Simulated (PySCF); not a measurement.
**GeH2 (SMILES [GeH2]): wB97X-V/STO-6G**

What is the energy change on altering one bond length of GeH2 at wB97X-V/STO-6G? Input form: a Python script.

Program for the calculation: PySCF 2.14.0.

14 further runs of the same task are left out: 1 that didn't finish, 13 set aside as unsound or not needed.

## Step 1: The system as given

GeH2 has 3 atoms, charge 0, and is taken as a singlet. As SMILES, `[GeH2]`. The coordinates come from a PBE0-D4/def2-TZVP relaxation.

Bond lengths: Ge1–H2 1.595 Å, Ge1–H3 1.594 Å. Angles: H2–Ge1–H3 90.6°.

## Step 2: The energy at wB97X-V/STO-6G

Input file geometry.xyz:

```xyz
3

Ge    -0.570100     0.405100    -0.263700
H      0.783000     0.743600     0.509000
H     -0.212900    -1.148700    -0.245300
```

Input file job.py:

```python
# [GeH2]
from pyscf import gto, dft

molecule = gto.M(
    atom='geometry.xyz',
    verbose=3,
    max_memory=1860,
    basis='sto-6g',
    charge=0,
)

myscf = dft.RKS(molecule)
myscf.xc = 'wb97x-v'
myscf.conv_tol = 1e-10
myscf.grids.level = 5
myscf.nlcgrids.level = 1
myscf.kernel()
if not myscf.converged:
    myscf = myscf.newton().run(myscf.mo_coeff, myscf.mo_occ)

e_final = myscf.e_tot
print(f'total energy: {e_final:.8f} hartree')
```

Run with:

```console
OMP_NUM_THREADS=1 python job.py
```

The program printed:

```text
converged SCF energy = -2066.56117958794
total energy: -2066.56117959 hartree
```

It took 13 s on 1 thread of Arm Neoverse V1, shared host; peak memory 0.18 GiB.

## Step 3: The distorted shape at the same level

Input file calc.py:

```python
from pyscf import gto, dft

molecule = gto.M(
    atom=[
    ('Ge', (-0.840689, 0.337408, -0.418222)),
    ('H', (0.783000, 0.743600, 0.509000)),
    ('H', (-0.483489, -1.216392, -0.399822)),
],
    max_memory=1860,
    charge=0,
    basis='sto-6g',
    verbose=3,
)

mf = dft.RKS(molecule, xc='wb97x-v')
mf.grids.level = 5
mf.conv_tol = 1e-10
mf.nlcgrids.level = 1
mf.kernel()
if not mf.converged:
    mf = mf.newton().run(mf.mo_coeff, mf.mo_occ)

e_final = mf.e_tot
print(f'total energy: {e_final:.8f} hartree')
```

Run with:

```console
OMP_NUM_THREADS=1 python calc.py
```

The program printed:

```text
converged SCF energy = -2066.51741986962
total energy: -2066.51741987 hartree
```

Run time: 16 s. Hardware: 1 thread of Arm Neoverse V1, shared host; peak memory 0.18 GiB.

## Step 4: What came out

At wB97X-V/STO-6G:

| quantity | value |
| --- | --- |
| first shape: total energy | -2066.56118 Eh |
| first shape: dipole moment | 0.44 D |
| first shape: HOMO energy | -6.06 eV |
| first shape: LUMO energy | 2.69 eV |
| first shape: HOMO–LUMO gap | 8.74 eV |
| distorted shape: total energy | -2066.51742 Eh |
| distorted shape: dipole moment | 0.42 D |
| distorted shape: HOMO energy | -5.94 eV |
| distorted shape: LUMO energy | 2.65 eV |
| distorted shape: HOMO–LUMO gap | 8.59 eV |
| energy change with the Ge1–H2 bond stretched from 1.595 to 1.913 Å | 1.191 eV |

In words: With the Ge1–H2 bond stretched from 1.595 to 1.913 Å the energy rises by 1.19 eV (27 kcal/mol). The first shape isn't relaxed at this level, so the change isn't measured from a minimum. The minimal basis adds a large error of its own.
